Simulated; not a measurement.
C3H4AlF, SMILES C=[C]1[AlH][CH]1F: vertical energies of changing the electron count, run with the DFT code, driven from Python.

`ip.py`:
```python
import dft


def total_energy(molecule, charge=0, unpaired=0):
    calc = (
        molecule.calculation()
        .basis(gaussian="def2-SVPD")
        .functional("hf")
    )
    if charge:
        calc = calc.charge(charge)
    if unpaired:
        calc = calc.spin("collinear", total=unpaired)
    report = calc.run().report
    if report["published_state_doubts"]:
        print("  doubts:", report["published_state_doubts"])
    return report["free_energy_ev"]


def main() -> None:
    geometry_ang = [
        ("C", (0.8233, 0.9374, 1.2322)),
        ("C", (0.186, 0.2055, 0.3117)),
        ("Al", (-1.2075, -1.2459, -0.2127)),
        ("C", (0.105, -0.2456, -1.1298)),
        ("F", (-0.5322, 0.72, -1.9325)),
        ("H", (0.4792, 0.9304, 2.2601)),
        ("H", (1.5743, 1.6835, 0.9239)),
        ("H", (-2.2869, -2.3133, 0.025)),
        ("H", (0.9474, -0.7181, -1.4951)),
    ]
    geometry = dft.Crystal.molecule()
    for symbol, xyz in geometry_ang:
        geometry = geometry.atom(symbol, xyz)

    parent = total_energy(geometry, 0, 0)
    cation = total_energy(geometry, 1, 1)
    print(f"E(N)   = {parent:.5f} eV")
    print(f"E(N-1) = {cation:.5f} eV  (1 unpaired)")
    print(f"vertical ionisation energy {cation - parent:.3f} eV")
    anion = total_energy(geometry, -1, 1)
    print(f"E(N+1) = {anion:.5f} eV  (1 unpaired)")
    print(f"vertical electron affinity {parent - anion:.3f} eV" + ("" if anion < parent else " (unbound in this basis)"))
    print(f"fundamental gap IP - EA = {cation + anion - 2 * parent:.3f} eV")


if __name__ == "__main__":
    main()
```

What does it cost to change the electron count at this fixed geometry?

At this unrelaxed geometry removing an electron costs 6.54 eV and an added one is unbound in this basis (by 0.29 eV).

What the script printed:

```console
$ python ip.py
E(N)   = -12432.89169 eV
E(N-1) = -12426.35043 eV  (1 unpaired)
vertical ionisation energy 6.541 eV
E(N+1) = -12432.60574 eV  (1 unpaired)
vertical electron affinity -0.286 eV (unbound in this basis)
fundamental gap IP - EA = 6.827 eV
```

What to keep in mind:
- Total energies depend on the basis set; only differences at equal settings carry meaning.
- The geometry is a force-field or estimated start, not a minimum of this method, and the basis set is short of its limit. All parts are taken at fixed geometry, without zero-point energy. At an unrelaxed start these energies can be a whole eV from those at the minimum, and a small affinity can change sign.
- The expectation value of S² is noticeably off S(S+1) in at least one run, so that state is spin-contaminated.
- Hartree-Fock leaves correlation out, so bond, atomisation and ionisation energies come out well too low.
- A negative electron affinity means that the anion is unbound here; its size hangs on the basis and tends to about zero as the basis grows, and so does its part in any gap built on it.
- It ran for 19 s on 1 thread of Intel(R) Xeon(R) Processor @ 2.30GHz, on a shared host, peak memory 0.58 GiB.
